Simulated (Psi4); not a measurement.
# TPSS/def2-SVP (core potential) run of InN2H5 (SMILES [NH2][InH][NH2])

What is the vertical singlet–triplet gap of InN2H5 at TPSS/def2-SVP (core potential)? 

The calculation is run with Psi4 1.11.

**1. The molecule**

The species is InN2H5 (8 atoms), meant as a singlet with charge 0. As SMILES, `[NH2][InH][NH2]`. The shape is that of a PBE0-D4/def2-TZVP optimisation.

Bond lengths: N1–In2 2.018 Å, In2–N3 2.018 Å, N1–H4 1.008 Å, N1–H5 1.008 Å, In2–H6 1.703 Å, N3–H7 1.008 Å, N3–H8 1.008 Å. Angles: N1–In2–N3 112.7°, N1–In2–H6 123.6°, N3–In2–H6 123.6°, In2–N1–H4 119.3°, In2–N1–H5 119.7°, In2–N3–H7 119.7°, In2–N3–H8 119.3°, H4–N1–H5 109.6°, H7–N3–H8 109.6°.

**2. Energy and gradient at TPSS/def2-SVP (core potential)**

Input file h5inn2.py:

```python
import psi4

psi4.set_memory(1600000000)
psi4.set_num_threads(1)
psi4.set_output_file('run.log', False)

mol = psi4.geometry("""
0 1
N     -0.969700     0.858000    -1.127000
In     0.248000     0.564800     0.455500
N      0.742700    -1.375200     0.709600
H     -1.482100     0.076800    -1.506600
H     -1.538200     1.689200    -1.171800
H      0.799000     1.819200     1.467500
H      1.570900    -1.614700     1.231800
H      0.629500    -2.018100    -0.059000
units angstrom
symmetry c1
no_reorient
no_com
""")

options = {'basis': 'def2-SVP', 'reference': 'rks', 'puream': True, 'e_convergence': 1e-09, 'd_convergence': 1e-08, 'scf_type': 'pk', 'dft_radial_points': 99, 'dft_spherical_points': 590}
psi4.set_options(options)

e_tot, wfn = psi4.gradient("tpss", molecule=mol, return_wfn=True)
print('gradient / Eh bohr^-1')
print(e_tot.np.round(6))
print(f'energy = {wfn.energy():.10f} Eh')
```

On the command line:

```console
$ python h5inn2.py
```

run.log (excerpt; [...] marks lines left out):

```text
[...]
    !!!  WARNING: ECP capability is in beta. Please check occupations closely.  !!!
[...]
  Running in c1 symmetry.
[...]
  Nuclear repulsion =  130.554365533382651
[...]
  Multiplicity = 1
[...]
  Nalpha       = 20
  Nbeta        = 20
[...]
    Number of basis functions: 79
[...]
   @RKS iter   1:  -301.78975427791067   -5.90063e-01   1.56175e-02 DIIS/ADIIS
[...]
   @RKS iter  12:  -302.48208809794721   -4.83169e-12   4.83865e-09 DIIS
[...]
    Orbital Energies [Eh]
    ---------------------
    Doubly Occupied:
       1A    -14.079220     2A    -14.079193     3A     -4.492472
       4A     -2.930630     5A     -2.922235     6A     -2.921633
       7A     -0.750568     8A     -0.750364     9A     -0.676580
      10A     -0.671795    11A     -0.671762    12A     -0.665244
      13A     -0.656816    14A     -0.414492    15A     -0.409579
      16A     -0.388433    17A     -0.293964    18A     -0.275226
      19A     -0.206689    20A     -0.186879
[...]
  @RKS Final Energy:  -302.48208809794721
   => Energetics <=
    Nuclear Repulsion Energy =            130.5543655333826507
    One-Electron Energy =                -747.0828603080672110
    Two-Electron Energy =                 346.4125348737301806
    DFT Exchange-Correlation Energy =     -32.3661281969928680
    Empirical Dispersion Energy =           0.0000000000000000
    VV10 Nonlocal Energy =                  0.0000000000000000
    Total Energy =                       -302.4820880979472122
[...]
 Multipole Moments:
 ------------------------------------------------------------------------------------
     Multipole            Electronic (a.u.)      Nuclear  (a.u.)        Total (a.u.)
 ------------------------------------------------------------------------------------
 L = 1.  Multiply by 2.5417464519 to convert [e a0] to [Debye]
 Dipole X            :         -6.8761565            6.7994236           -0.0767329
 Dipole Y            :        -15.6563724           15.4821482           -0.1742242
 Dipole Z            :        -12.6230359           12.4827749           -0.1402610
 Magnitude           :                                                    0.2364639
[...]
  -Total Gradient:
     Atom            X                  Y                   Z
    ------   -----------------  -----------------  -----------------
       1       -0.006806307287    -0.001080181329     0.002689956696
       2       -0.002434352068    -0.005551088770    -0.004474392991
       3        0.005939169982    -0.001001655240    -0.004331532932
       4        0.006351281363     0.009073976809     0.004789558956
       5        0.007025233550    -0.009784149377     0.000849582102
       6       -0.001282016232    -0.002922312987    -0.002354385524
       7       -0.009930038136     0.003276024291    -0.006137870371
       8        0.001141755905     0.008000151900     0.008977780967
[...]
```

Standard output:

```text
gradient / Eh bohr^-1
[[-0.006806 -0.00108   0.00269 ]
 [-0.002434 -0.005551 -0.004474]
 [ 0.005939 -0.001002 -0.004332]
 [ 0.006351  0.009074  0.00479 ]
 [ 0.007025 -0.009784  0.00085 ]
 [-0.001282 -0.002922 -0.002354]
 [-0.00993   0.003276 -0.006138]
 [ 0.001142  0.008     0.008978]]
energy = -302.4820880979 Eh
```

Wall time 29 s (1 thread of AMD EPYC 9R45 (Zen 5), shared host); peak memory 0.94 GiB.

**3. The triplet: a single-point energy at UTPSS/def2-SVP (core potential)**

Input file calc.dat:

```
memory 1600 MB

molecule molecule1 {
  0 3
  N
  In 1 2.018184
  N 2 2.018141 1 112.72333
  H 1 1.008426 2 119.28814 3 18.76805
  H 1 1.008014 4 109.60232 2 -143.33452
  H 2 1.70331 3 123.63027 1 -179.99422
  H 3 1.007953 2 119.67322 6 -21.56562
  H 3 1.008405 7 109.61074 2 143.2183
  symmetry c1
  no_reorient
  no_com
}

set {
  basis def2-SVP
  reference uks
  puream true
  e_convergence 1e-09
  d_convergence 1e-08
  scf_type pk
  dft_radial_points 99
  dft_spherical_points 590
  maxiter 100
}

energy_value, wavefunction = energy("tpss", return_wfn=True)
```

On the command line:

```console
$ psi4 calc.dat calc.out -n 1
```

calc.out (excerpt; [...] marks lines left out):

```text
[...]
    !!!  WARNING: ECP capability is in beta. Please check occupations closely.  !!!
[...]
  Running in c1 symmetry.
[...]
  Nuclear repulsion =  130.554370188351811
[...]
  Multiplicity = 3
[...]
  Nalpha       = 21
  Nbeta        = 19
[...]
    Number of basis functions: 79
[...]
   @UKS iter   1:  -301.53160452441819   -3.94511e-01   1.60407e-02 ADIIS/DIIS
[...]
   @UKS iter  22:  -302.32965605965933   -3.86535e-12   7.15124e-09 DIIS
[...]
   @S^2 Observed:                2.005259876E+00
[...]
    Orbital Energies [Eh]
    ---------------------
    Alpha Occupied:
       1A    -14.151894     2A    -14.151869     3A     -4.481746
       4A     -2.915401     5A     -2.913281     6A     -2.912955
       7A     -0.815141     8A     -0.813410     9A     -0.669204
      10A     -0.663182    11A     -0.660788    12A     -0.659234
      13A     -0.657645    14A     -0.471296    15A     -0.467975
      16A     -0.417898    17A     -0.345045    18A     -0.288308
      19A     -0.286444    20A     -0.268225    21A     -0.056916
    Alpha Virtual:
      22A     -0.046416    23A      0.006405    24A      0.047723
      25A      0.079752    26A      0.096869    27A      0.107001
[...]
  @UKS Final Energy:  -302.32965605965933
   => Energetics <=
    Nuclear Repulsion Energy =            130.5543701883518111
    One-Electron Energy =                -746.1154671160869611
    Two-Electron Energy =                 345.5152045694350136
    DFT Exchange-Correlation Energy =     -32.2837637013591561
    Empirical Dispersion Energy =           0.0000000000000000
    VV10 Nonlocal Energy =                  0.0000000000000000
    Total Energy =                       -302.3296560596593281
[...]
 Multipole Moments:
 ------------------------------------------------------------------------------------
     Multipole            Electronic (a.u.)      Nuclear  (a.u.)        Total (a.u.)
 ------------------------------------------------------------------------------------
 L = 1.  Multiply by 2.5417464519 to convert [e a0] to [Debye]
 Dipole X            :          0.0011941           -0.0008303            0.0003638
 Dipole Y            :         14.5458295          -15.7686372           -1.2228078
 Dipole Z            :          9.6782673          -10.4916658           -0.8133985
 Magnitude           :                                                    1.4686307
[...]
```

It took 72 s on 1 thread of AMD EPYC 9R45 (Zen 5), shared host; peak memory 0.96 GiB.

**4. Summary of results**

At TPSS/def2-SVP (core potential):

| quantity | value |
| --- | --- |
| singlet: total energy | -302.48209 Eh |
| singlet: dipole moment | 0.60 D |
| singlet: HOMO energy | -5.09 eV |
| singlet: LUMO energy | -0.77 eV |
| singlet: HOMO–LUMO gap | 4.31 eV |
| singlet: largest force on an atom | 0.623 eV/Å |
| triplet: total energy | -302.32966 Eh |
| triplet: dipole moment | 3.73 D |
| triplet: HOMO energy (highest over α and β) | -1.55 eV |
| triplet: ⟨S²⟩ | 2.005 |
| vertical energy of the triplet above the singlet | 4.148 eV |

At this shape the triplet lies 4.15 eV (400 kJ/mol) above the singlet. The largest force (singlet) is 0.62 eV/Å: the shape isn't a stationary point for this species at this level.
